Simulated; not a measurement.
# AuS2: one candidate structure

Where does AuS2 go from the start given, AlB2 type (P6/mmm, No. 191)?

Program: an electronic-structure code. Level of theory: DFT PBE, scalar-relativistic, plane waves, PAW. These are calculated values, not measurements.

3 further runs of the same task are left out: 3 set aside as unsound or not needed.

### Step 1. The structure to begin with

It takes space group P6/mmm (No. 191, hexagonal). Conventional cell: a = 3.929 Å, b = 3.929 Å, c = 4.243 Å, α = 90.00°, β = 90.00°, γ = 120.00°. S (site symmetry -6m2) has 3 S at 2.27 Å and 6 Au at 3.11 Å as nearest neighbours. Around Au (site symmetry 6/mmm) lie 12 S at 3.11 Å.

As a file:

```
CELL_PARAMETERS angstrom
3.92941 0.00000 0.00000
-1.96471 3.40297 0.00000
0.00000 0.00000 4.24272
ATOMIC_POSITIONS crystal
S 0.33333 0.66667 0.50000
S 0.66667 0.33333 0.50000
Au 0.00000 0.00000 0.00000
```

This is candidate A: AlB2 type (P6/mmm, No. 191).

### Step 2. Quick check of gap, pressure and forces (candidate A)

Input file input.yaml:

```yaml
crystal:
  lattice:
    - [3.929413573, 0.0, 0.0]
    - [-1.9647067865, 3.4029719762, 0.0]
    - [0.0, 0.0, 4.2427222964]
  atoms:
    - { symbol: S, position: [0.3333333333, 0.6666666667, 0.5] }
    - { symbol: S, position: [0.6666666667, 0.3333333333, 0.5] }
    - { symbol: Au, position: [0.0, 0.0, 0.0] }
basis:
  ecutwfc: 420
kpoints:
  mp_grid: { grid: [6, 6, 4] }
hamiltonian:
  xc: pbe
scf:
  occupations: { method: gaussian, width: 0.1 }
  lower_state_search: "off"
output:
  forces: true
  stress: true
  eigenvalues: true
```

Launch:

```bash
dft run input.yaml --threads 1 --pin off --max-ram 2560MiB --backend cpu --events-out ev --progress --plain --runs-dir out
```

The log of the run, shortened:

```text
[...]
SCF converged after 7 iterations
Free energy (F): -14950.111540 eV
[...]
E sigma→0 (E₀):  -14950.103412 eV
Entropy (-TS):   -0.016256 eV (-5.419 meV/atom)
Fermi energy:    10.758558 eV
[...]
--- Forces (eV/Å), atoms counted from 1 ---
  atom   1  S      0.00000000     0.00000000     0.00000000
  atom   2  S     -0.00000000     0.00000000     0.00000000
  atom   3  Au     0.00000000     0.00000000     0.00000000
[...]
--- Stress (GPa, compression-positive) ---
       10.915919      -0.000000       0.000000
        0.000000      10.915919       0.000000
        0.000000       0.000000      -3.197759
  P = ⅓ Tr σ = 6.2114 GPa (62.114 kbar)
--- Band table (eV; the first three rows and the last of 21) ---
  k-point 0: bands = ["-93.5252", "-45.0806", "-44.9800", "-44.9800", "-6.3251", "1.9485", "4.3960", "4.3960", "5.4358", "7.1121", "7.8472", "7.8472", "8.1558", "8.1558", "8.9293", "9.7583", "9.7583", "11.4421", "18.1449", "19.1480"]
[...]
```

Wall time 0.81 s (1 thread of Intel Xeon 6975P-C (Granite Rapids), shared host); peak memory 0.35 GiB.

From the probe: pressure 6.2 GPa, largest force 0.00 eV/Å, gap on this mesh none (metal). With stress or forces this large, a rough relaxation on a coarse mesh goes ahead of the careful one.

### Step 3. Coarse relaxation (candidate A)

Changes to input.yaml since step 2:

```diff
@@ -22 +22,6 @@
   eigenvalues: true
+relax:
+  adjacent_minimum: "off"
+  f_tol: 0.04
+  max_steps: 70
+  cell: { stress_tol: 0.4 }
```

Launch:

```bash
dft run input.yaml --threads 1 --pin off --max-ram 2560MiB --backend cpu --events-out ev --progress --plain --runs-dir out
```

The log of the run:

```text
Warning: RAYON_NUM_THREADS=1 ignored (pool sized by the plan → 1); use --threads N
Engine: dft, x86_64-unknown-linux-gnu
Pseudopotentials: kind: paw
Pseudopotential: S, paw, valence charge 6, recommended cutoff 420 eV (normal), S.paw
Pseudopotential: Au, paw, valence charge 19, recommended cutoff 420 eV (normal), Au.paw
Functional definition: PBE
  parameter kappa = 0.804
  parameter beta = 0.06672455060314922
  exchange = pbe_x(kappa = kappa, mu = beta*pi^2/3)
  correlation = pbe_c(beta = beta)
Crystal: 3 atoms, lattice volume = 56.732 Å³
Basis set: ecut = 420 eV, 1131 PW (Γ), exchange–correlation on 54×54×60 points (8 copies of the dense FFT grid, shifted against one another)
Bands: 20, of which v1, the nominal top of the filled ones, is band 16 counted from 1 (15 counted from 0)
Symmetry: 24 space group operations
Space group: P6/mmm (ITA 191), of the structure as read, at distance tolerance 3.8e-5 Å
k-points: 21 of 144
Non-local potential: S, projectors of the file, l = 0: 2, l = 1: 2, l = 2: 2
Non-local potential: Au, projectors of the file, l = 0: 3, l = 1: 2, l = 2: 2, l = 3: 1
PAW form: soft (Blöchl's): semilocal exchange-correlation on the pseudo side does not see the compensation charge
PAW one-centre angular grid: S, 110 points (default); XC on 64 Gauss nodes
PAW one-centre angular grid: Au, 590 points (default); XC on 64 Gauss nodes
Initial density: superposition of atomic densities (neutral atoms: chi_scale 0, normalization atom), corrected by the library's trained network
Initial wavefunctions: pseudopotential atomic-orbital guess
Functional: x = pbe(κ = 0.804, μ = 0.2195149727645171), c = pbe(β = 0.06672455060314922)
SCF iter   1: F=—  HF=-14950.110525 eV  |F-HF|=—  |Δ(HF+E_count)|=         —  Δρ=2.22e-3  dr2=2.06e-3  ethr=1.77e-3  ⟨swp⟩=5.1  Hψ=2026  notcnv=0
preconditioner: auto → Kerker (q_TF=auto, 2.467 Å⁻¹)  [metal: Δε(μ)=0.047 eV  Ē_g=8.707 eV  σ=0.100 eV  W_gap=0.26  n_scr=20 (ndim 8)  ℏωp=23.6 eV  f_vac=0.000  D(μ)=3.16/eV (n_scr^D=22)]
SCF iter   2: F=—  HF=-14950.111173 eV  |F-HF|=—  |Δ(HF+E_count)|=   6.48e-4  Δρ=1.38e-3  dr2=9.70e-4  ethr=6.64e-6  ⟨swp⟩=2.2  Hψ=792  notcnv=0
SCF iter   3: F=—  HF=-14950.111518 eV  |F-HF|=—  |Δ(HF+E_count)|=   3.45e-4  Δρ=4.32e-4  dr2=1.16e-4  ethr=3.13e-6  ⟨swp⟩=2.1  Hψ=642  notcnv=0
SCF iter   4: F=—  HF=-14950.111514 eV  |F-HF|=—  |Δ(HF+E_count)|=   3.52e-6  Δρ=1.99e-4  dr2=2.25e-5  ethr=3.74e-7  ⟨swp⟩=2.4  Hψ=665  notcnv=0
SCF iter   5: F=—  HF=-14950.111539 eV  |F-HF|=—  |Δ(HF+E_count)|=   2.54e-5  Δρ=5.37e-5  dr2=2.43e-6  ethr=7.24e-8  ⟨swp⟩=2.4  Hψ=586  notcnv=0
SCF iter   6: F=—  HF=-14950.111540 eV  |F-HF|=—  |Δ(HF+E_count)|=   5.50e-7  Δρ=2.66e-5  dr2=5.34e-7  ethr=7.84e-9  ⟨swp⟩=2.5  Hψ=651  notcnv=0
SCF iter   7: F=-14950.111540 eV  HF=-14950.111540 eV  |F-HF|=3.60e-9  |Δ(HF+E_count)|=   1.11e-7  Δρ=6.80e-6  dr2=2.83e-8  ethr=3.23e-10  ⟨swp⟩=3.6  Hψ=1678  notcnv=0
SCF 1 converged in 7 iterations: F = -14950.111540 eV  dr2 = 2.83e-8
relax step   1: F+E_penalty+E_count = -14950.11154011 eV  Δ(F+E_penalty+E_count) = +0.000e0 eV  max|allowed force component| = 2.220e-16 eV/Å  Δτ_max = 0.0000 Å  P = +6.211 GPa  Ω = 56.732 Å³  (7 SCF iters, dr2 threshold 1.00e-7 eV, accepted)
Crystal: 3 atoms, lattice volume = 57.268 Å³
Basis set: ecut = 420 eV, 1141 PW (Γ), exchange–correlation on 54×54×60 points (8 copies of the dense FFT grid, shifted against one another)
Initial density: handed on by an earlier stage of this run
Initial wavefunctions: those handed on with the density
iter 1 solved again at ethr=2.39e-5 eV; its pass at ethr=3.10e-3 eV (dr2=7.42e-3 eV) is discarded
SCF iter   1: F=—  HF=-14950.361943 eV  |F-HF|=—  |Δ(HF+E_count)|=         —  Δρ=3.91e-3  dr2=7.53e-3  ethr=2.39e-5  ⟨swp⟩=1.3  Hψ=2682  notcnv=0
preconditioner: auto → Kerker (q_TF=auto, 2.463 Å⁻¹)  [metal: Δε(μ)=0.045 eV  Ē_g=8.579 eV  σ=0.100 eV  W_gap=0.25  n_scr=20 (ndim 8)  ℏωp=23.5 eV  f_vac=0.000  D(μ)=3.08/eV (n_scr^D=28)]
SCF iter   2: F=—  HF=-14950.360517 eV  |F-HF|=—  |Δ(HF+E_count)|=   1.43e-3  Δρ=2.08e-3  dr2=2.01e-3  ethr=2.39e-5  ⟨swp⟩=1.0  Hψ=422  notcnv=0
SCF iter   3: F=—  HF=-14950.360063 eV  |F-HF|=—  |Δ(HF+E_count)|=   4.54e-4  Δρ=4.06e-4  dr2=1.14e-4  ethr=6.47e-6  ⟨swp⟩=2.3  Hψ=663  notcnv=0
SCF iter   4: F=—  HF=-14950.360106 eV  |F-HF|=—  |Δ(HF+E_count)|=   4.36e-5  Δρ=1.57e-4  dr2=8.99e-6  ethr=3.66e-7  ⟨swp⟩=2.3  Hψ=599  notcnv=0
SCF iter   5: F=-14950.360111 eV  HF=-14950.360111 eV  |F-HF|=1.46e-7  |Δ(HF+E_count)|=   4.64e-6  Δρ=2.20e-5  dr2=2.56e-7  ethr=9.68e-10  ⟨swp⟩=3.7  Hψ=1973  notcnv=0
the search or the solves at the SCF's close seem to have found levels that the self-consistency loop had missed (the run counts 1). By its estimate they hold under 1e-12 electrons; where the run keeps them, the occupations were computed again with them
SCF 2 converged in 5 iterations: F = -14950.360111 eV  dr2 = 2.56e-7
relax step   2: F+E_penalty+E_count = -14950.36011126 eV  Δ(F+E_penalty+E_count) = -2.486e-1 eV  max|allowed force component| = 7.155e-16 eV/Å  Δτ_max = 0.0000 Å  P = +3.042 GPa  Ω = 57.268 Å³  energy of the carried Pulay correction = -9.943e-5 eV  (5 SCF iters, dr2 threshold 3.00e-7 eV, accepted)
Crystal: 3 atoms, lattice volume = 57.143 Å³
Basis set: ecut = 420 eV, 1147 PW (Γ), exchange–correlation on 54×54×60 points (8 copies of the dense FFT grid, shifted against one another)
iter 1 solved again at ethr=2.62e-5 eV; its pass at ethr=3.10e-3 eV (dr2=8.13e-3 eV) is discarded
SCF iter   1: F=—  HF=-14950.515641 eV  |F-HF|=—  |Δ(HF+E_count)|=         —  Δρ=3.45e-3  dr2=8.13e-3  ethr=2.62e-5  ⟨swp⟩=1.7  Hψ=2637  notcnv=0
preconditioner: auto → Resta (q_TF=auto, 2.464 Å⁻¹)  ε∞=8.6  [insulator: Δε(μ)=0.118 eV  Ē_g=8.527 eV  σ=0.100 eV  W_gap=0.53  n_scr=20 (ndim 8)  ℏωp=23.6 eV  f_vac=0.000  D(μ)=2.95/eV (n_scr^D=26)  ε∞_Penn≈8.6]
SCF iter   2: F=—  HF=-14950.514300 eV  |F-HF|=—  |Δ(HF+E_count)|=   1.34e-3  Δρ=1.82e-3  dr2=2.13e-3  ethr=2.62e-5  ⟨swp⟩=1.0  Hψ=422  notcnv=0
SCF iter   3: F=—  HF=-14950.513865 eV  |F-HF|=—  |Δ(HF+E_count)|=   4.35e-4  Δρ=3.34e-4  dr2=7.04e-5  ethr=6.88e-6  ⟨swp⟩=2.5  Hψ=625  notcnv=0
SCF iter   4: F=—  HF=-14950.513993 eV  |F-HF|=—  |Δ(HF+E_count)|=   1.27e-4  Δρ=7.78e-5  dr2=2.49e-6  ethr=2.27e-7  ⟨swp⟩=2.6  Hψ=650  notcnv=0
iter 5 did not close the SCF: its close was put off for the readings that it lacked (scf_convergence_deferred on its scf_iter line)
SCF iter   5: F=-14950.513995 eV  HF=-14950.513995 eV  |F-HF|=9.20e-8  |Δ(HF+E_count)|=   1.78e-6  Δρ=1.50e-5  dr2=1.18e-7  ethr=8.02e-9  ⟨swp⟩=2.3  Hψ=671  notcnv=0
SCF iter   6: F=-14950.513995 eV  HF=-14950.513995 eV  |F-HF|=2.85e-9  |Δ(HF+E_count)|=   1.18e-7  Δρ=2.47e-6  dr2=4.18e-9  ethr=3.82e-10  ⟨swp⟩=2.0  Hψ=1474  notcnv=0
SCF 3 converged in 6 iterations: F = -14950.513995 eV  dr2 = 4.18e-9
relax step   3: F+E_penalty+E_count = -14950.51399471 eV  Δ(F+E_penalty+E_count) = -1.539e-1 eV  max|allowed force component| = 8.635e-16 eV/Å  Δτ_max = 0.0000 Å  P = +0.994 GPa  Ω = 57.143 Å³  energy of the carried Pulay correction = -1.072e-4 eV  (6 SCF iters, dr2 threshold 3.00e-7 eV, accepted)
[... from here on, the SCF cycles and remarks between the steps are left out ...]
relax step   4: F+E_penalty+E_count = -14950.58118769 eV  Δ(F+E_penalty+E_count) = -6.719e-2 eV  max|allowed force component| = 1.110e-16 eV/Å  Δτ_max = 0.0000 Å  P = +0.826 GPa  Ω = 55.928 Å³  energy of the carried Pulay correction = +3.978e-5 eV  (6 SCF iters, dr2 threshold 3.00e-7 eV, accepted)
relax step   5: F+E_penalty+E_count = -14950.62783150 eV  Δ(F+E_penalty+E_count) = -4.664e-2 eV  max|allowed force component| = 2.220e-16 eV/Å  Δτ_max = 0.0000 Å  P = +0.372 GPa  Ω = 54.983 Å³  energy of the carried Pulay correction = +1.507e-4 eV  (6 SCF iters, dr2 threshold 3.00e-7 eV, accepted)
relax step   6: F+E_penalty+E_count = -14950.69702706 eV  Δ(F+E_penalty+E_count) = -6.920e-2 eV  max|allowed force component| = 7.401e-17 eV/Å  Δτ_max = 0.0000 Å  P = +0.354 GPa  Ω = 53.611 Å³  energy of the carried Pulay correction = +3.268e-4 eV  (6 SCF iters, dr2 threshold 3.00e-7 eV, accepted)
relax step   7: F+E_penalty+E_count = -14950.86107427 eV  Δ(F+E_penalty+E_count) = -1.640e-1 eV  max|allowed force component| = 2.313e-17 eV/Å  Δτ_max = 0.0000 Å  P = +1.254 GPa  Ω = 51.917 Å³  energy of the carried Pulay correction = +5.573e-4 eV  (6 SCF iters, dr2 threshold 3.00e-7 eV, accepted)
relax step   8: F+E_penalty+E_count = -14951.10522541 eV  Δ(F+E_penalty+E_count) = -2.442e-1 eV  max|allowed force component| = 9.406e-17 eV/Å  Δτ_max = 0.0000 Å  P = +3.109 GPa  Ω = 50.178 Å³  energy of the carried Pulay correction = +8.027e-4 eV  (6 SCF iters, dr2 threshold 3.00e-7 eV, accepted)
relax step   9: F+E_penalty+E_count = -14951.09806713 eV  Δ(F+E_penalty+E_count) = +7.158e-3 eV  max|allowed force component| = 2.776e-17 eV/Å  Δτ_max = 0.0000 Å  P = +7.345 GPa  Ω = 48.656 Å³  energy of the carried Pulay correction = +1.020e-3 eV  (6 SCF iters, dr2 threshold 3.00e-7 eV, rejected (line search))
relax step  10: F+E_penalty+E_count = -14951.19039448 eV  Δ(F+E_penalty+E_count) = -8.517e-2 eV  max|allowed force component| = 5.243e-17 eV/Å  Δτ_max = 0.0000 Å  P = -0.159 GPa  Ω = 51.488 Å³  energy of the carried Pulay correction = +5.911e-4 eV  (6 SCF iters, accepted)
relax step  11: F+E_penalty+E_count = -14951.20502135 eV  Δ(F+E_penalty+E_count) = -1.463e-2 eV  max|allowed force component| = 8.172e-17 eV/Å  Δτ_max = 0.0000 Å  P = -0.276 GPa  Ω = 51.504 Å³  energy of the carried Pulay correction = +5.831e-4 eV  (6 SCF iters, dr2 threshold 3.00e-7 eV, accepted)
relax step  12: F+E_penalty+E_count = -14951.20522833 eV  Δ(F+E_penalty+E_count) = -2.070e-4 eV  max|allowed force component| = 3.084e-17 eV/Å  Δτ_max = 0.0000 Å  P = +0.053 GPa  Ω = 51.351 Å³  energy of the carried Pulay correction = +6.062e-4 eV  (6 SCF iters, dr2 threshold 3.00e-7 eV, accepted)
relax step  13: F+E_penalty+E_count = -14951.24606991 eV  Δ(F+E_penalty+E_count) = -4.084e-2 eV  max|allowed force component| = 7.247e-17 eV/Å  Δτ_max = 0.0000 Å  P = +1.362 GPa  Ω = 51.351 Å³  stress off target by 2.03e0 GPa  SCF on the basis re-selected at this cell (its energy is not comparable with the rows above)  (6 SCF iters)
relax step  14: F+E_penalty+E_count = -14951.25126223 eV  Δ(F+E_penalty+E_count) = -5.192e-3 eV  max|allowed force component| = 1.280e-16 eV/Å  Δτ_max = 0.0000 Å  P = +0.287 GPa  Ω = 51.977 Å³  energy of the carried Pulay correction = -7.800e-5 eV  (6 SCF iters, dr2 threshold 3.00e-7 eV, accepted)
relax step  15: F+E_penalty+E_count = -14951.25152319 eV  Δ(F+E_penalty+E_count) = -2.610e-4 eV  max|allowed force component| = 1.372e-16 eV/Å  Δτ_max = 0.0000 Å  P = +0.005 GPa  Ω = 52.151 Å³  energy of the carried Pulay correction = -9.940e-5 eV  (6 SCF iters, dr2 threshold 3.00e-7 eV, accepted)
iter 1 solved again at ethr=2.65e-8 eV; its pass at ethr=3.10e-3 eV (dr2=8.21e-6 eV) is discarded
SCF iter   1: F=—  HF=-14951.251484 eV  |F-HF|=—  |Δ(HF+E_count)|=         —  Δρ=1.47e-4  dr2=2.72e-7  ethr=2.65e-8  ⟨swp⟩=3.0  Hψ=3096  notcnv=0
preconditioner: auto → none  [metal: Δε(μ)=0.104 eV  Ē_g=8.871 eV  σ=0.100 eV  W_gap=0.44  n_scr=8 (ndim 8)  ℏωp=24.7 eV  f_vac=0.000  D(μ)=2.46/eV (n_scr^D=26)]
SCF iter   2: F=—  HF=-14951.251604 eV  |F-HF|=—  |Δ(HF+E_count)|=   1.20e-4  Δρ=7.36e-5  dr2=6.61e-8  ethr=8.78e-10  ⟨swp⟩=2.0  Hψ=576  notcnv=0
SCF iter   3: F=—  HF=-14951.251619 eV  |F-HF|=—  |Δ(HF+E_count)|=   1.48e-5  Δρ=3.23e-6  dr2=1.93e-9  ethr=2.13e-10  ⟨swp⟩=2.1  Hψ=638  notcnv=0
iter 4 did not close the SCF: its close was put off for the readings that it lacked (scf_convergence_deferred on its scf_iter line)
SCF iter   4: F=-14951.251619 eV  HF=-14951.251619 eV  |F-HF|=3.09e-10  |Δ(HF+E_count)|=   2.00e-8  Δρ=4.81e-7  dr2=3.05e-11  ethr=6.22e-12  ⟨swp⟩=2.0  Hψ=710  notcnv=0
iter 5 did not close the SCF: its close was put off for the readings that it lacked (scf_convergence_deferred on its scf_iter line)
SCF iter   5: F=-14951.251619 eV  HF=-14951.251619 eV  |F-HF|=1.64e-11  |Δ(HF+E_count)|=  3.11e-10  Δρ=9.41e-8  dr2=2.49e-12  ethr=1.00e-12  ⟨swp⟩=1.0  Hψ=420  notcnv=0
iter 6 did not close the SCF: its close was put off for the readings that it lacked (scf_convergence_deferred on its scf_iter line)
SCF iter   6: F=-14951.251619 eV  HF=-14951.251619 eV  |F-HF|=3.64e-12  |Δ(HF+E_count)|=  5.46e-12  Δρ=1.19e-8  dr2=3.90e-14  ethr=1.00e-12  ⟨swp⟩=1.0  Hψ=420  notcnv=0
iter 7 did not close the SCF: its close was put off for the readings that it lacked (scf_convergence_deferred on its scf_iter line)
SCF iter   7: F=-14951.251619 eV  HF=-14951.251619 eV  |F-HF|=0.00e0  |Δ(HF+E_count)|=  3.64e-12  Δρ=2.47e-9  dr2=1.29e-15  ethr=1.00e-12  ⟨swp⟩=1.0  Hψ=420  notcnv=0
SCF iter   8: F=-14951.251619 eV  HF=-14951.251619 eV  |F-HF|=7.28e-12  |Δ(HF+E_count)|=  3.64e-12  Δρ=4.00e-10  dr2=4.14e-17  ethr=1.00e-12  ⟨swp⟩=1.0  Hψ=924  notcnv=0
SCF 16 converged in 8 iterations: F = -14951.251619 eV  dr2 = 4.14e-17
relax step  16: F+E_penalty+E_count = -14951.25161913 eV  Δ(F+E_penalty+E_count) = -9.594e-5 eV  max|allowed force component| = 1.311e-16 eV/Å  Δτ_max = 0.0000 Å  P = +0.005 GPa  Ω = 52.151 Å³  stress off target by 2.05e-2 GPa  SCF on the basis re-selected at this cell (its energy is not comparable with the rows above)  (8 SCF iters)
basis re-selected at this cell: Δ(F+E_penalty+E_count) = -9.594e-5 eV, ΔP = -0.001 GPa vs the last step (what re-selecting the basis moved, of the pressure what is left beyond the Pulay correction that the steps carried, after the strain that the cell walked since its last selection, with what the two solves' SCF thresholds leave and, on support functions, any second-order correction that the steps lacked; it is no measure of the basis error at this ecutwfc). This SCF's stress stands 2.05e-2 GPa from its target on what of the cell is left free (relax.cell.stress_tol is 4.00e-1 GPa) and its largest allowed force component is 1.31e-16 eV/Å (relax.f_tol is 4.00e-2 eV/Å): within both
SCF converged after 8 iterations
Free energy (F): -14951.251619 eV
Harris-Foulkes:  -14951.251619 eV  (|F-HF|=7.28e-12)
Internal energy: -14951.239326 eV  (E = F + TS)
E sigma→0 (E₀):  -14951.245473 eV
Entropy (-TS):   -0.012293 eV (-4.098 meV/atom)
Fermi energy:    11.894884 eV
--- Per-component energies (eV) ---
  E_band       = -298.259193
  E_kinetic    = 811.658925
  E_local      = -2758.487516  (includes V_loc(G=0)·N_el)
  E_nonlocal   = 134.805968
  E_hartree    = 1166.008373
  E_xc         = -418.783005
  E_vxc        = -445.619576  (∫ρ·V_xc dr)
  E_paw        = -10907.726486  (= ΣΔE_a)
  E_vpaw       = -372.635182  (= ΣTr[D̂ρ^β])
  E_aug_tail   = 0.001444  (compensation charges beyond the density's cutoff)
  E_ewald      = -2978.717028
  E_smearing   = -0.012293  (= −TS)
  E_closure    = -0.000000  (closes the sum)
  Σ components = -14951.251619   (vs F -14951.251619, Δ=0.00e0)
--- Forces (eV/Å), atoms counted from 1 ---
  atom   1  S     -0.00000000    -0.00000000     0.00000000
  atom   2  S     -0.00000000     0.00000000     0.00000000
  atom   3  Au     0.00000000    -0.00000000     0.00000000
  max |Σ_I F_I| component: 3.70e-17 eV/Å
--- Stress (GPa, compression-positive) ---
        0.017052       0.000000       0.000000
       -0.000000       0.017052       0.000000
        0.000000       0.000000      -0.020462
  P = ⅓ Tr σ = 0.0045 GPa (0.045 kbar)
--- Band table (eV; the first three rows and the last of 21) ---
  k-point 0: bands = ["-93.1092", "-44.5718", "-44.5276", "-44.5276", "-3.5636", "0.0209", "5.5936", "5.5936", "5.7536", "9.4309", "9.4309", "9.4655", "9.4655", "10.1085", "10.1085", "10.7817", "13.3233", "15.1273", "19.9670", "19.9670"]
  k-point 1: bands = ["-93.1038", "-44.6939", "-44.5166", "-44.5166", "-2.6259", "0.8830", "6.4437", "6.4437", "7.2875", "7.5394", "7.5394", "8.7796", "9.8437", "9.8437", "11.3037", "11.5325", "11.5325", "12.1190", "20.1288", "20.1288"]
  k-point 2: bands = ["-93.0983", "-44.8143", "-44.5056", "-44.5056", "-1.1544", "2.2010", "4.6380", "6.6611", "6.6611", "8.2154", "8.4086", "8.4086", "8.4802", "8.4802", "10.5741", "13.2249", "13.2249", "15.5685", "17.2471", "18.3300"]
  k-point 20: bands = ["-93.0983", "-44.8143", "-44.5056", "-44.5056", "0.0890", "0.0890", "6.2316", "6.2316", "7.1813", "7.1813", "7.1912", "8.9748", "9.0924", "9.0924", "11.6170", "11.6170", "13.9952", "14.1733", "15.7190", "18.2887"]
--- Relaxed structure (14 steps of the walk, 13 accepted, 2 SCFs on fresh bases) ---
  F+E_penalty+E_count = -14951.25161913 eV   max|allowed force component| = 1.311e-16 eV/Å   (the final SCF, on the basis selected at the relaxed cell)
  cell:  # Å, volume = 52.1511 Å³
    - [4.716690400401831, 0.0, 0.0]
    - [-2.3583452002009153, 4.08477370853418, 0.0]
    - [0.0, 0.0, 2.7068094762356867]
  atoms:
    - { symbol: S, position: [0.3333333333333333, 0.6666666666666666, 0.49999999999999994] }
    - { symbol: S, position: [0.6666666666666665, 0.3333333333333333, 0.49999999999999994] }
    - { symbol: Au, position: [5.663824509008801e-34, 3.0498700990439463e-34, 0.0] }
```

Run time: 13 s. Hardware: 1 thread of Intel Xeon 6975P-C (Granite Rapids), shared host; peak memory 0.37 GiB.

Step by step:

```csv
step,energy from step 1 (eV/cell),largest force component (eV/Å),pressure (GPa),volume (Å³)
1,0.0000,0.0000,6.21,56.73
2,-0.2486,0.0000,3.04,57.27
3,-0.4025,0.0000,0.99,57.14
4,-0.4696,0.0000,0.83,55.93
5,-0.5163,0.0000,0.37,54.98
6,-0.5855,0.0000,0.35,53.61
7,-0.7495,0.0000,1.25,51.92
8,-0.9937,0.0000,3.11,50.18
9,-0.9865,0.0000,7.35,48.66
10,-1.0789,0.0000,-0.16,51.49
11,-1.0935,0.0000,-0.28,51.50
12,-1.0937,0.0000,0.05,51.35
13,-1.1345,0.0000,1.36,51.35
14,-1.1397,0.0000,0.29,51.98
15,-1.1400,0.0000,0.01,52.15
16,-1.1401,0.0000,0.00,52.15
```

Step 1 is the start. Steps 13, 16 each repeat the geometry before them on a plane-wave basis chosen anew, so the energy can jump there without any move. Step 9 was tried and not accepted.

|  | before | after | change |
| --- | --- | --- | --- |
| a (Å) | 3.929 | 4.717 | +20.0 % |
| b (Å) | 3.929 | 4.717 | +20.0 % |
| c (Å) | 4.243 | 2.707 | -36.2 % |
| volume (Å³/atom) | 18.91 | 17.38 | -8.1 % |
| shortest distance (Å) | 2.269 | 2.707 | +19.3 % |
| space group (0.01 Å) | P6/mmm | P6/mmm | same |

Forces and stress were held to the start's 24 operations: a distortion of lower symmetry was not tested.

(Continued in part 2 of 3.)
